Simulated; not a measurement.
# HfSnO4: a trial structure relaxed, part 2 of 2

Where does this trial cell of HfSnO4 go when cell and atoms are let free?

DFT PBE, scalar-relativistic, plane waves, PAW. Earlier steps stand in the parts before.

### 4 Another rough relaxation

The end of the coarse run is made exact in the group found at a tolerance of 0.06 Å and reduced to its primitive cell.

Contents of input.yaml:

```yaml
crystal:
  lattice:
    - [3.6235507194, 0.0, 0.0]
    - [0.0, 3.6235507194, 0.0]
    - [0.0, 0.0, 5.124018404]
  atoms:
    - { symbol: Hf, position: [0.0, 0.0, 0.0] }
    - { symbol: Sn, position: [0.5, 0.5, 0.5] }
    - { symbol: O, position: [0.5, 0.0, 0.2487279608] }
    - { symbol: O, position: [0.0, 0.5, 0.7512720392] }
    - { symbol: O, position: [0.5, 0.0, 0.7512720392] }
    - { symbol: O, position: [0.0, 0.5, 0.2487279608] }
basis:
  ecutwfc: 420
kpoints:
  mp_grid: { grid: [6, 6, 4] }
hamiltonian:
  xc: pbe
scf:
  occupations: { method: gaussian, width: 0.1 }
  lower_state_search: "off"
output:
  forces: true
  stress: true
  eigenvalues: true
relax:
  adjacent_minimum: "off"
  f_tol: 0.04
  max_steps: 70
  cell: { stress_tol: 0.4 }
```

On the command line:

```bash
$ dft run input.yaml --threads 1 --pin off --max-ram 2560MiB --backend cpu --events-out ev --progress --plain --runs-dir out
```

Log, shortened:

```text
[...]
relax step   2: F+E_penalty+E_count = -24019.44447656 eV  Δ(F+E_penalty+E_count) = -3.402e-8 eV  max|allowed force component| = 3.031e-4 eV/Å  Δτ_max = 0.0000 Å  P = +0.037 GPa  Ω = 67.279 Å³  stress off target by 5.33e-2 GPa  SCF on the basis re-selected at this cell (its energy is not [...]
SCF converged after 4 iterations
Free energy (F): -24019.444477 eV
[...]
E sigma→0 (E₀):  -24019.444477 eV
Fermi energy:    13.676801 eV
[...]
--- Forces (eV/Å), atoms counted from 1 ---
  atom   1  Hf    -0.00000000     0.00000000     0.00000000
  atom   2  Sn     0.00000000    -0.00000000    -0.00000000
  atom   3  O     -0.00000000     0.00000000     0.00030311
  atom   4  O      0.00000000     0.00000000    -0.00030311
  atom   5  O      0.00000000     0.00000000    -0.00030311
  atom   6  O     -0.00000000     0.00000000     0.00030311
[...]
--- Stress (GPa, compression-positive) ---
        0.028585       0.000000      -0.000000
        0.000000       0.028585       0.000000
       -0.000000       0.000000       0.053323
  P = ⅓ Tr σ = 0.0368 GPa (0.368 kbar)
--- Band table (eV; the first three rows and the last of 30) ---
[...]
--- Relaxed structure (1 steps of the walk, 1 accepted, 1 SCFs on fresh bases) ---
  F+E_penalty+E_count = -24019.44447656 eV   max|allowed force component| = 3.031e-4 eV/Å   (the final SCF, on the basis selected at the relaxed cell)
  cell:  # Å, volume = 67.2790 Å³
    - [3.6235507194, 0.0, 0.0]
    - [0.0, 3.6235507194, 0.0]
    - [0.0, 0.0, 5.124018404]
  atoms:
    - { symbol: Hf, position: [0.0, 0.0, 0.0] }
    - { symbol: Sn, position: [0.4999999999999999, 0.4999999999999999, 0.5] }
    - { symbol: O, position: [0.4999999999999999, 0.0, 0.2487279608] }
    - { symbol: O, position: [0.0, 0.4999999999999999, 0.7512720392] }
    - { symbol: O, position: [0.4999999999999999, 0.0, 0.7512720392] }
    - { symbol: O, position: [0.0, 0.4999999999999999, 0.2487279608] }
```

Run time: 3.9 s. Hardware: 1 thread of AMD EPYC 9R45 (Zen 5), shared host; peak memory 0.42 GiB.

### 5 Final relaxation

The end of the coarse run is made exact in the group found at a tolerance of 0.06 Å and reduced to its primitive cell.

Changes to input.yaml since step 4:

```diff
@@ -15,3 +15,3 @@
 kpoints:
-  mp_grid: { grid: [6, 6, 4] }
+  mp_grid: { grid: [8, 8, 6] }
 hamiltonian:
@@ -19,4 +19,3 @@
 scf:
-  occupations: { method: gaussian, width: 0.1 }
-  lower_state_search: "off"
+  occupations: { method: gaussian, width: 0.02 }
 output:
@@ -25,6 +24,10 @@
   eigenvalues: true
+  write_density: true
+  write_potential: true
+  elf: true
+  volumetric_format: npy
 relax:
   adjacent_minimum: "off"
-  f_tol: 0.04
-  max_steps: 70
-  cell: { stress_tol: 0.4 }
+  f_tol: 0.01
+  max_steps: 80
+  cell: { stress_tol: 0.05 }
```

On the command line:

```bash
$ dft run input.yaml --threads 1 --pin off --max-ram 2560MiB --backend cpu --events-out ev --progress --plain --runs-dir out
```

Log, shortened:

```text
Warning: RAYON_NUM_THREADS=1 ignored (pool sized by the plan → 1); use --threads N
[...]
Pseudopotentials: kind: paw
Pseudopotential: Hf, paw, valence charge 26, recommended cutoff 420 eV (normal), Hf.paw
Pseudopotential: Sn, paw, valence charge 14, recommended cutoff 420 eV (normal), Sn.paw
Pseudopotential: O, paw, valence charge 6, recommended cutoff 420 eV (normal), O.paw
Functional definition: PBE
[...]
Crystal: 6 atoms, lattice volume = 67.279 Å³
Basis set: ecut = 420 eV, 1297 PW (Γ), exchange–correlation on 50×50×72 points (8 copies of the dense FFT grid, shifted against one another)
Bands: 39, of which v1, the nominal top of the filled ones, is band 32 counted from 1 (31 counted from 0)
Symmetry: 16 space group operations
Space group: P4/mmm (ITA 123), of the structure as read, at distance tolerance 4.1e-5 Å
k-points: 60 of 384
[...]
        0.000000      -0.000000       0.030952
  P = ⅓ Tr σ = -0.0035 GPa (-0.035 kbar)
--- Band table (eV; the first three rows and the last of 60) ---
[...]
--- Relaxed structure (2 steps of the walk, 2 accepted, 1 SCFs on fresh bases) ---
  F+E_penalty+E_count = -24019.44685741 eV   max|allowed force component| = 2.409e-4 eV/Å   (the final SCF, on the basis selected at the relaxed cell)
  cell:  # Å, volume = 67.2972 Å³
    - [3.6240917692144117, -2.573789150949564e-34, -2.0945549731034863e-36]
    - [-2.573789150949564e-34, 3.6240917692144117, -5.3620607311449254e-36]
    - [8.293276228797355e-37, -7.582423980614724e-36, 5.12387336377743]
  atoms:
    - { symbol: Hf, position: [3.771737183748736e-36, 3.1142784085998744e-36, 5.872862470118981e-37] }
    - { symbol: Sn, position: [0.5, 0.5, 0.5] }
    - { symbol: O, position: [0.5, 2.2838041663065828e-36, 0.24870664812726123] }
    - { symbol: O, position: [-5.5710980420508814e-36, 0.5, 0.7512933518727388] }
    - { symbol: O, position: [0.5, 6.22855681719981e-37, 0.7512933518727388] }
    - { symbol: O, position: [1.9031701385888173e-36, 0.5, 0.24870664812726123] }
```

Wall time 11 s (1 thread of AMD EPYC 9R45 (Zen 5), shared host); peak memory 0.48 GiB.

Relaxation path:

```
step  E - E(step 1) (eV/cell)  largest force component (eV/Å)  pressure (GPa)  volume (Å³)
   1                   0.0000                          0.0017            0.05        67.28
   2                   0.0001                          0.0002           -0.01        67.30
   3                   0.0001                          0.0002            0.00        67.30
```

Step 1 is the start. Step 3 repeats the geometry before it on a plane-wave basis chosen anew for that cell, so its energy need not be comparable with the rows above.

|  | before | after | change |
| --- | --- | --- | --- |
| a (Å) | 3.624 | 3.624 | 0.0 % |
| b (Å) | 3.624 | 3.624 | 0.0 % |
| c (Å) | 5.124 | 5.124 | 0.0 % |
| volume (Å³/atom) | 11.21 | 11.22 | 0.0 % |
| shortest distance (Å) | 2.215 | 2.215 | 0.0 % |
| space group (0.01 Å) | P4/mmm | P4/mmm | same |

The run keeps the 16 symmetry operations of the start, so it could not have lowered the symmetry.

Density in a lattice plane of the grid's cell (edges 3.62 and 5.12 Å, at 0.000 of the third edge), which holds Hf and O.

Ten even steps from '0' (0.02 e/Å³) to '9' (35.47 e/Å³):
```
7531000000000135
3210000000000012
0000000000000000
0000000111000000
0000001121100000
0000000111000000
0000000000000000
0000000000000000
0000000000000000
0000000000000000
0000000000000000
0000000000000000
0000000000000000
0000000111000000
0000001121100000
0000000111000000
0000000000000000
3210000000000012
7531000000000135
9741000000000147
```
Columns run along the first of these edges and rows up along the second, over one cell in 16 and 20 even steps from the bottom left corner. Atoms in the plane (fractional): Hf at (0.00, 0.00), O at (0.50, 0.25), O at (0.50, 0.75).

ELF in the same plane.

Ten even steps from ' ' (0.01) to '@' (0.84):
```
@@@@@@##--..::--==--::..--##@@@@
@@@@%%++::--##%%%%%%##--::++%%@@
##**==::--##@@@@@@@@@@##--::==**
::....::**@@@@%%**%%@@@@**::....
      --##@@@@**--**@@@@##--    
    ..--##@@@@%%**%%@@@@##--..  
      ::++%%@@@@@@@@@@%%++::    
      ..--++####%%####++--..    
        ....::------::....      
                                
        ....::------::....      
      ..--++####%%####++--..    
      ::++%%@@@@@@@@@@%%++::    
    ..--##@@@@%%**%%@@@@##--..  
      --##@@@@**--**@@@@##--    
::....::**@@@@%%**%%@@@@**::....
##**==::--##@@@@@@@@@@##--::==**
@@@@%%++::--##%%%%%%##--::++%%@@
@@@@@@##--..::--==--::..--##@@@@
%%@@@@%%==..          ..==%%@@@@
```
Columns run along the first of these edges and rows up along the second, over one cell in 16 and 20 even steps from the bottom left corner. Atoms in the plane (fractional): Hf at (0.00, 0.00), O at (0.50, 0.25), O at (0.50, 0.75).

Both are smooth fields of the valence electrons: close to the nuclei they are not physical.

Maxima of ELF outside the ion cores: 0.84 in the shell around O, 0.6 Å from O.

### 6 Results

What follows sums up all 2 parts. Changes of volume or cell count from the first structure of part 1.

| quantity | value |
| --- | --- |
| symmetry at the end (tolerance 0.02 Å) | space group P4/mmm (No. 123) |
| conventional cell | a = 3.624 Å, b = 3.624 Å, c = 5.124 Å, α = 90.00°, β = 90.00°, γ = 90.00° |
| volume | 11.22 Å³/atom |
| energy over the elements (uncorrected; H, N, O, F and Cl as molecules), grey Sn | -2.33 eV/atom |
| gap on the mesh | 0.70 eV |

The space group P4/mmm (No. 123) is kept, and the volume per atom shrinks by 19.8 % from the first guess. A negative formation energy is needed for stability but isn't enough; other structures and compounds were not set against it here. No finished test with a distortion of lower symmetry is shown, so the end may be a saddle point. These runs have no spin-orbit coupling; with Hf it would split and shift bands.
